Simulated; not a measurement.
# ScIn3: a trial structure relaxed, part 3 of 3

The task: take a trial cell of ScIn3 to zero force and stress.

DFT PBE, scalar-relativistic, plane waves, PAW. The steps go on from the part before.

### Step 4. Coarse relaxation, continued

The end of the coarse run is made exact in the group found at a tolerance of 0.06 Å and reduced to its primitive cell.

The input, input.yaml:

```yaml
crystal:
  lattice:
    - [6.100337517, 0.0, 0.0]
    - [-3.0501687585, 5.2830472614, 0.0]
    - [0.0, 0.0, 2.9922852466]
  atoms:
    - { symbol: Sc, position: [0.0, 0.0, 0.0] }
    - { symbol: In, position: [0.5, 0.0, 0.5] }
    - { symbol: In, position: [0.0, 0.5, 0.5] }
    - { symbol: In, position: [0.5, 0.5, 0.5] }
basis:
  ecutwfc: 420
kpoints:
  mp_grid: { grid: [3, 3, 6] }
hamiltonian:
  xc: pbe
scf:
  occupations: { method: gaussian, width: 0.1 }
  lower_state_search: "off"
output:
  forces: true
  stress: true
  eigenvalues: true
relax:
  adjacent_minimum: "off"
  f_tol: 0.04
  max_steps: 70
  cell: { stress_tol: 0.4 }
```

Command:

```sh
> dft run input.yaml --threads 4 --pin off --max-ram 8192MiB --backend cpu --events-out ev --progress --plain --runs-dir out
```

What it wrote (excerpt; [...] marks lines left out):

```text
Warning: RAYON_NUM_THREADS=4 ignored (pool sized by the plan → 4); use --threads N
[...]
Pseudopotentials: kind: paw
Pseudopotential: Sc, paw, valence charge 11, recommended cutoff 420 eV (normal), Sc.paw
Pseudopotential: In, paw, valence charge 13, recommended cutoff 420 eV (normal), In.paw
Functional definition: PBE
[...]
Crystal: 4 atoms, lattice volume = 96.436 Å³
[...]
  cell:  # Å, volume = 97.3178 Å³
    - [5.992537962316703, 0.0, 0.0]
    - [-2.9962689811583516, 5.189690108508899, 0.0]
    - [0.0, 0.0, 3.1292501318355277]
  atoms:
    - { symbol: Sc, position: [-1.2266039453886345e-35, 8.354249427489764e-36, 0.0] }
    - { symbol: In, position: [0.49999999999999994, 6.303660931651371e-35, 0.5] }
    - { symbol: In, position: [2.7755575615628914e-17, 0.5, 0.5] }
    - { symbol: In, position: [0.5, 0.5, 0.5] }
```

It took 4.1 s on 4 threads of Arm Neoverse V1, shared host; peak memory 0.43 GiB.

Step by step:

```csv
step,energy from step 1 (eV/cell),largest force component (eV/Å),pressure (GPa),volume (Å³)
1,0.0000,0.0000,0.10,96.44
2,-0.0984,0.0000,0.56,96.40
3,-0.1019,0.0000,0.00,97.32
4,-0.1021,0.0000,0.00,97.32
```

Step 1 is the start. Step 4 repeats the geometry before it on a plane-wave basis chosen anew for that cell, so its energy need not be comparable with the rows above.

|  | before | after | change |
| --- | --- | --- | --- |
| a (Å) | 6.100 | 5.993 | -1.8 % |
| b (Å) | 6.100 | 5.993 | -1.8 % |
| c (Å) | 2.992 | 3.129 | +4.6 % |
| volume (Å³/atom) | 24.11 | 24.33 | +0.9 % |
| shortest distance (Å) | 2.992 | 2.996 | +0.1 % |
| space group (0.01 Å) | P6/mmm | P6/mmm | same |

The run keeps the 24 symmetry operations of the start, so it could not have lowered the symmetry.

### Step 5. Spin check on a coarse mesh

The input, input.yaml:

```yaml
crystal:
  lattice:
    - [5.9925379623, 0.0, 0.0]
    - [-2.9962689812, 5.1896901085, 0.0]
    - [0.0, 0.0, 3.1292501318]
  atoms:
    - { symbol: Sc, position: [0.0, 0.0, 0.0], spin: 1.0 }
    - { symbol: In, position: [0.5, 0.0, 0.5] }
    - { symbol: In, position: [0.0, 0.5, 0.5] }
    - { symbol: In, position: [0.5, 0.5, 0.5] }
basis:
  ecutwfc: 420
kpoints:
  mp_grid: { grid: [3, 3, 6] }
hamiltonian:
  xc: pbe
scf:
  occupations: { method: gaussian, width: 0.1 }
  lower_state_search: "off"
output:
  forces: true
  stress: true
  eigenvalues: true
  populations: true
magnetization:
  spin_polarized: true
```

Command:

```sh
> dft run input.yaml --threads 4 --pin off --max-ram 8192MiB --backend cpu --events-out ev --progress --plain --runs-dir out
```

What it wrote (excerpt; [...] marks lines left out):

```text
[...]
SCF converged after 20 iterations
Magnetization: 0.0001 μB (25.0000 up, 25.0000 down)
Absolute magnetization: 0.0001 μB (∫|ρ↑−ρ↓|, with the PAW one-centre terms)
Spin contamination: 0.0000 ħ² per cell (⟨S²⟩ above its minimum at these occupations)
[...]
       -0.024082      -0.000000       0.000000
       -0.000000      -0.024082       0.000000
        0.000000       0.000000       0.037867
  P = ⅓ Tr σ = -0.0034 GPa (-0.034 kbar)
--- Band table (eV; the first three rows and the last of 24) ---
[...]
--- Löwdin populations: 4 sites ---
  site symbol       q [e]    m [muB]
     0     Sc     10.2844     0.0001
     1     In     13.2083     0.0000
     2     In     13.2083     0.0000
     3     In     13.2083     0.0000
  spilling = 0.001811 (of n_electrons = 50.000000)
```

It took 3.9 s on 4 threads of Arm Neoverse V1, shared host; peak memory 0.44 GiB.

By site:

```tsv
atom	Löwdin electrons
Sc1	10.28
In2	13.21
In3	13.21
In4	13.21
```

The same cell is solved with trial moments on Sc. The largest site moment that stays is 0.00 μB and the cell's total 0.00 μB. The workflow keeps spin only above 0.25 μB on a site, so the next run goes without spin.

### Step 6. Relaxation on the finer mesh

The end of the coarse run is made exact in the group found at a tolerance of 0.06 Å and reduced to its primitive cell.

The input, input.yaml:

```yaml
crystal:
  lattice:
    - [5.9925379623, 0.0, 0.0]
    - [-2.9962689812, 5.1896901085, 0.0]
    - [0.0, 0.0, 3.1292501318]
  atoms:
    - { symbol: Sc, position: [0.0, 0.0, 0.0] }
    - { symbol: In, position: [0.5, 0.0, 0.5] }
    - { symbol: In, position: [0.0, 0.5, 0.5] }
    - { symbol: In, position: [0.5, 0.5, 0.5] }
basis:
  ecutwfc: 420
kpoints:
  mp_grid: { grid: [12, 12, 14] }
hamiltonian:
  xc: pbe
scf:
  occupations: { method: gaussian, width: 0.1 }
output:
  forces: true
  stress: true
  eigenvalues: true
relax:
  adjacent_minimum: "off"
  f_tol: 0.01
  max_steps: 80
  cell: { stress_tol: 0.05 }
```

Command:

```sh
> dft run input.yaml --threads 4 --pin off --max-ram 8192MiB --backend cpu --events-out ev --progress --plain --runs-dir out
```

What it wrote (excerpt; [...] marks lines left out):

```text
Warning: RAYON_NUM_THREADS=4 ignored (pool sized by the plan → 4); use --threads N
[...]
Pseudopotentials: kind: paw
Pseudopotential: Sc, paw, valence charge 11, recommended cutoff 420 eV (normal), Sc.paw
Pseudopotential: In, paw, valence charge 13, recommended cutoff 420 eV (normal), In.paw
Functional definition: PBE
[...]
Crystal: 4 atoms, lattice volume = 97.318 Å³
[...]
  cell:  # Å, volume = 96.3632 Å³
    - [5.976882982366159, 2.8791936981427e-11, 0.0]
    - [-2.988441491208014, 5.1761324981615955, 0.0]
    - [0.0, 0.0, 3.114806349403584]
  atoms:
    - { symbol: Sc, position: [-6.452429956349303e-36, -6.209276044764875e-36, 0.0] }
    - { symbol: In, position: [0.49999999999999994, 0.0, 0.49999999999999994] }
    - { symbol: In, position: [0.0, 0.5, 0.49999999999999994] }
    - { symbol: In, position: [0.5, 0.5, 0.49999999999999994] }
```

Wall time 30 s (4 threads of Arm Neoverse V1, shared host); peak memory 0.68 GiB.

Relaxation path:

| step | E - E(step 1) (eV/cell) | largest force component (eV/Å) | pressure (GPa) | volume (Å³) |
| --- | --- | --- | --- | --- |
| 1 | 0.0000 | 0.0000 | -0.52 | 97.32 |
| 2 | -0.0018 | 0.0000 | 0.18 | 96.03 |
| 3 | -0.0019 | 0.0000 | 0.00 | 96.36 |
| 4 | -0.0016 | 0.0000 | 0.00 | 96.36 |

Step 1 is the start. Step 4 repeats the geometry before it on a plane-wave basis chosen anew for that cell, so its energy need not be comparable with the rows above.

|  | before | after | change |
| --- | --- | --- | --- |
| a (Å) | 5.993 | 5.977 | -0.3 % |
| b (Å) | 5.993 | 5.977 | -0.3 % |
| c (Å) | 3.129 | 3.115 | -0.5 % |
| volume (Å³/atom) | 24.33 | 24.09 | -1.0 % |
| shortest distance (Å) | 2.996 | 2.988 | -0.3 % |
| space group (0.01 Å) | P6/mmm | P6/mmm | same |

The run keeps the 24 symmetry operations of the start, so it could not have lowered the symmetry.

### Step 7. Outcome

The summary covers parts 1 to 3. Changes of volume or cell count from the first structure of part 1.

| quantity | value |
| --- | --- |
| symmetry at the end (tolerance 0.05 Å) | space group P6/mmm (No. 191) |
| conventional cell | a = 5.977 Å, b = 5.977 Å, c = 3.115 Å, α = 90.00°, β = 90.00°, γ = 120.00° |
| volume | 24.09 Å³/atom |
| energy over the elements | -0.19 eV/atom |
| gap on the mesh | none (metal) |

In words: The symmetry goes from space group P3 (No. 143) to space group P6/mmm (No. 191), and the volume per atom shrinks by 6.7 % from the first guess. It lies below the elements, which doesn't yet make it stable: competing phases were not computed in this session. No finished test with a distortion of lower symmetry is shown, so the end may be a saddle point. Where forces pass 15 eV/Å atoms stand far too close, the PAW spheres overlap strongly and those numbers are rough. Other magnetic orders were not searched.
